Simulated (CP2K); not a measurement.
# MNDO run of BSiH4OF (SMILES BO[SiH2]F)

What is the vertical singlet–triplet gap of BSiH4OF at MNDO? 

Program for the calculation: CP2K 2026.2.

3 further runs of the same task are left out: 1 that didn't finish, 2 set aside as unsound or not needed.

### 1 The molecule

The species is BSiH4OF (8 atoms), meant as a singlet with charge 0. SMILES: `BO[SiH2]F`. The shape is that of a GFN2-xTB optimisation. This is one conformer, not always the lowest.

Bond lengths: B1–O2 1.315 Å, O2–Si3 1.604 Å, Si3–F4 1.602 Å, B1–H5 1.177 Å, B1–H6 1.181 Å, Si3–H7 1.453 Å, Si3–H8 1.450 Å. Angles: B1–O2–Si3 158.7°, O2–Si3–F4 104.5°, O2–B1–H5 118.4°, O2–B1–H6 120.3°, O2–Si3–H7 114.0°, O2–Si3–H8 105.8°, F4–Si3–H7 105.1°, F4–Si3–H8 108.3°, H5–B1–H6 121.3°, H7–Si3–H8 118.2°.

### 2 Energy and forces at MNDO

Input file molecule.inp:

```
&GLOBAL
  PROJECT molecule
  RUN_TYPE ENERGY_FORCE
  PRINT_LEVEL MEDIUM
&END

&FORCE_EVAL
  METHOD QS
  &DFT
    &QS
      METHOD MNDO
      EPS_DEFAULT 1.0E-10
      &SE
        &COULOMB
          CUTOFF [angstrom] 50
          RC_RANGE [angstrom] 0
        &END
        &EXCHANGE
          CUTOFF [angstrom] 50
          RC_RANGE [angstrom] 0
        &END
      &END
    &END
    &POISSON
      PERIODIC NONE
      POISSON_SOLVER ANALYTIC
    &END
    &SCF
      SCF_GUESS ATOMIC
      EPS_SCF 1.0E-07
      MAX_SCF 80
      ADDED_MOS 4
      &DIAGONALIZATION
        ALGORITHM STANDARD
      &END
      &MIXING
        METHOD DIRECT_P_MIXING
        ALPHA 0.4
      &END
    &END
    &PRINT
      &MOMENTS
        PERIODIC F
        REFERENCE COM
        MAX_MOMENT 1
      &END
      &MO ON
        ENERGIES T
        OCCUPATION_NUMBERS T
        NDIGITS 6
        &EACH
          QS_SCF 0
        &END
        ADD_LAST NUMERIC
      &END
      &HIRSHFELD OFF
      &END
    &END
  &END
  &SUBSYS
    &CELL
      ABC 13.9 14.2 12.3
      PERIODIC NONE
    &END
    &COORD
      B     -0.865260     1.364660    -0.226860
      O     -0.379750     0.146550    -0.132460
      Si     0.646070    -1.027950     0.242820
      F      0.874390    -1.817000    -1.132610
      H     -1.910290     1.512870    -0.748290
      H     -0.262460     2.280970     0.210390
      H      1.965520    -0.559120     0.632570
      H     -0.068210    -1.900980     1.154450
    &END
    &TOPOLOGY
      &CENTER_COORDINATES
      &END
    &END
  &END
  &PRINT
    &FORCES ON
    &END
  &END
&END
```

Started as:

```bash
$ OMP_NUM_THREADS=1 cp2k.psmp molecule.inp > molecule.out
```

The log of the run:

```text
CP2K| version string:                                       CP2K version 2026.2
[...]
 GLOBAL| Method name                                                        CP2K
[...]
 GLOBAL| Run type                                                   ENERGY_FORCE
[...]
                             - Atoms:                                          8
[...]
                             - Spherical basis functions:                     20
[...]
 Number of electrons:                                                         24
[...]
     1 P_Mix/Diag. 0.40E+00    0.0     0.64001059       -32.2297427530 -3.22E+01
[...]
    15 DIIS/Diag.  0.44E-07    0.0     0.00000006       -37.5132092277 -7.68E-12
  *** SCF run converged in    15 steps ***
  Core-core repulsion energy [eV]:                           1362.39796063919243
  Core Hamiltonian energy [eV]:                             -1686.85229159280084
  Two-electron integral energy [eV]:                        -1392.66401006538126
  Electronic energy [eV]:                                   -2383.18429662549170
  Total energy [eV]:                                        -1020.78633598629915
  Atomic reference energy [eV]:                              1012.35680222940312
  Heat of formation [kcal/mol]:                              -194.38968180296851
[...]
 SE_DIPOLE| Moment [Debye]         -0.84858606       0.17647159      -1.98931425
 SE_DIPOLE| Derivative [a.u.]       0.00000000       0.00000000       0.00000000
 ENERGY| Total FORCE_EVAL ( QS ) energy [hartree]            -37.513209227701644
 FORCES| Atomic forces [hartree/bohr]
 FORCES|   Atom     x               y               z               |f|
 FORCES|      1 -2.23073305E-03  5.32451375E-04 -1.09199833E-03   2.54010527E-03
 FORCES|      2 -1.59761991E-02  2.67871096E-02 -7.76166056E-03   3.21408082E-02
 FORCES|      3  2.92278932E-02 -3.86843520E-02  1.77440909E-02   5.16294644E-02
 FORCES|      4 -2.60881793E-03  3.68292578E-03  3.50267652E-03   5.71302163E-03
 FORCES|      5  2.22305077E-03  1.55066058E-03  1.46457385E-03   3.08082449E-03
 FORCES|      6 -1.58114385E-03 -2.34193345E-03 -1.20534292E-03   3.07205464E-03
 FORCES|      7 -2.49742440E-02 -5.85264581E-03 -1.74136567E-03   2.57098946E-02
 FORCES|      8  1.59201940E-02  1.43257840E-02 -1.09109738E-02   2.40360149E-02
 FORCES| Sum     4.71844785E-16  3.05311332E-16 -2.35922393E-16
 FORCES| Total atomic force                                       6.09517749E-16
[...]
```

Wall time 0.42 s (1 thread of Arm Neoverse N1, shared host); peak memory 0.14 GiB.

### 3 The triplet, same level

Input file job.inp:

```
&FORCE_EVAL
    METHOD Quickstep
    &DFT
        MULTIPLICITY 3
        UKS T
        # Quickstep
        &QS
            METHOD MNDO
            EPS_DEFAULT 1.0E-10
            &SE
                &COULOMB
                    CUTOFF [angstrom] 50
                    RC_RANGE [angstrom] 0
                &END COULOMB
                &EXCHANGE
                    CUTOFF [angstrom] 50
                    RC_RANGE [angstrom] 0
                &END EXCHANGE
            &END SE
        &END QS
        # isolated system
        &POISSON
            PERIODIC NONE
            POISSON_SOLVER ANALYTIC
        &END POISSON
        &SCF
            SCF_GUESS ATOMIC
            EPS_SCF 1.0E-07
            MAX_SCF 40
            &OT
                MINIMIZER DIIS
                PRECONDITIONER FULL_ALL
            &END OT
            &OUTER_SCF
                EPS_SCF 1.0E-07
                MAX_SCF 8
            &END OUTER_SCF
        &END SCF
        # extra output
        &PRINT
            &MOMENTS
                PERIODIC F
                REFERENCE COM
                MAX_MOMENT 1
            &END MOMENTS
            &MO_CUBES
                NLUMO 3
                NHOMO -1
                WRITE_CUBE F
            &END MO_CUBES
            &HIRSHFELD OFF
            &END HIRSHFELD
        &END PRINT
    &END DFT
    &SUBSYS
        # box in angstrom
        &CELL
            ABC 13.9 14.2 12.3
            PERIODIC NONE
        &END CELL
        &COORD
            B     -0.865260     1.364660    -0.226860
            O     -0.379750     0.146550    -0.132460
            Si     0.646070    -1.027950     0.242820
            F      0.874390    -1.817000    -1.132610
            H     -1.910290     1.512870    -0.748290
            H     -0.262460     2.280970     0.210390
            H      1.965520    -0.559120     0.632570
            H     -0.068210    -1.900980     1.154450
        &END COORD
        &TOPOLOGY
            &CENTER_COORDINATES
            &END CENTER_COORDINATES
        &END TOPOLOGY
    &END SUBSYS
    # extra output
    &PRINT
        &FORCES ON
        &END FORCES
    &END PRINT
&END FORCE_EVAL

&GLOBAL
    PROJECT_NAME job
    RUN_TYPE ENERGY_FORCE
    PRINT_LEVEL MEDIUM
&END GLOBAL
```

Started as:

```bash
$ OMP_NUM_THREADS=1 cp2k.psmp -i job.inp > job.out 2>&1
```

The log of the run:

```text
CP2K| version string:                                       CP2K version 2026.2
[...]
 GLOBAL| Method name                                                        CP2K
[...]
 GLOBAL| Run type                                                   ENERGY_FORCE
[...]
                             - Atoms:                                          8
[...]
                             - Spherical basis functions:                     20
[...]
 Number of electrons:                                                         13
[...]
     1 OT DIIS     0.15E+00    0.0     0.21693390       -32.7329987152 -3.27E+01
[...]
    33 OT DIIS     0.15E+00    0.0     0.00000009       -37.3333474235 -2.80E-11
  *** SCF run converged in    33 steps ***
  Core-core repulsion energy [eV]:                           1362.39796063919243
  Core Hamiltonian energy [eV]:                             -1685.67968275306202
  Two-electron integral energy [eV]:                        -1385.22065055194912
  Electronic energy [eV]:                                   -2378.29000802903647
  Total energy [eV]:                                        -1015.89204738984427
  Atomic reference energy [eV]:                              1012.35680222940312
  Heat of formation [kcal/mol]:                               -81.52469657903083
[...]
 SE_DIPOLE| Moment [Debye]         -0.37428657       0.23527112      -1.46185887
 SE_DIPOLE| Derivative [a.u.]       0.00000000       0.00000000       0.00000000
 *** WARNING in qs_scf_post_se.F:140 :: Printing of MO cube files not ***
 *** implemented for Semi-Empirical method.                           ***
 ENERGY| Total FORCE_EVAL ( QS ) energy [hartree]            -37.333347423457042
 FORCES| Atomic forces [hartree/bohr]
 FORCES|   Atom     x               y               z               |f|
 FORCES|      1 -2.77752442E-03  1.51221029E-03 -7.17102697E-04   3.24278555E-03
 FORCES|      2 -1.33188734E-02  1.95765715E-02 -1.16707011E-02   2.63977234E-02
 FORCES|      3 -4.72667560E-02 -4.80514660E-02 -2.56996835E-02   7.21357286E-02
 FORCES|      4 -4.91652982E-03  9.91695587E-03  8.00729185E-03   1.36614422E-02
 FORCES|      5  1.67302159E-03  1.40771752E-03  2.02214042E-03   2.97820780E-03
 FORCES|      6 -1.52967597E-03 -2.29850755E-03 -2.21818770E-03   3.54166659E-03
 FORCES|      7  6.43207450E-02  2.06662907E-02  2.45359223E-02   7.18767368E-02
 FORCES|      8  3.81559306E-03 -2.72977234E-03  5.74032038E-03   7.41361487E-03
 FORCES| Sum     3.05311332E-16  5.55111512E-17  6.93889390E-18
 FORCES| Total atomic force                                       3.10394339E-16
[...]
```

Wall time 2 s (1 thread of Arm Neoverse N1, shared host); peak memory 0.14 GiB.

### 4 Summary of results

At MNDO:

| quantity | value |
| --- | --- |
| singlet: total energy | -37.51321 Eh |
| singlet: dipole moment | 2.17 D |
| singlet: HOMO energy | -11.05 eV |
| singlet: LUMO energy | 1.42 eV |
| singlet: HOMO–LUMO gap | 12.48 eV |
| singlet: heat of formation at this unrelaxed shape | -194.4 kcal/mol |
| singlet: largest force on an atom | 2.655 eV/Å |
| triplet: total energy | -37.33335 Eh |
| triplet: dipole moment | 1.53 D |
| triplet: heat of formation at this unrelaxed shape | -81.5 kcal/mol |
| triplet: largest force on an atom | 3.709 eV/Å |
| vertical energy of the triplet above the singlet | 4.894 eV |

At this shape the triplet lies 4.89 eV (472 kJ/mol) above the singlet. The largest force (singlet) is 2.65 eV/Å: the shape isn't a stationary point for this species at this level.
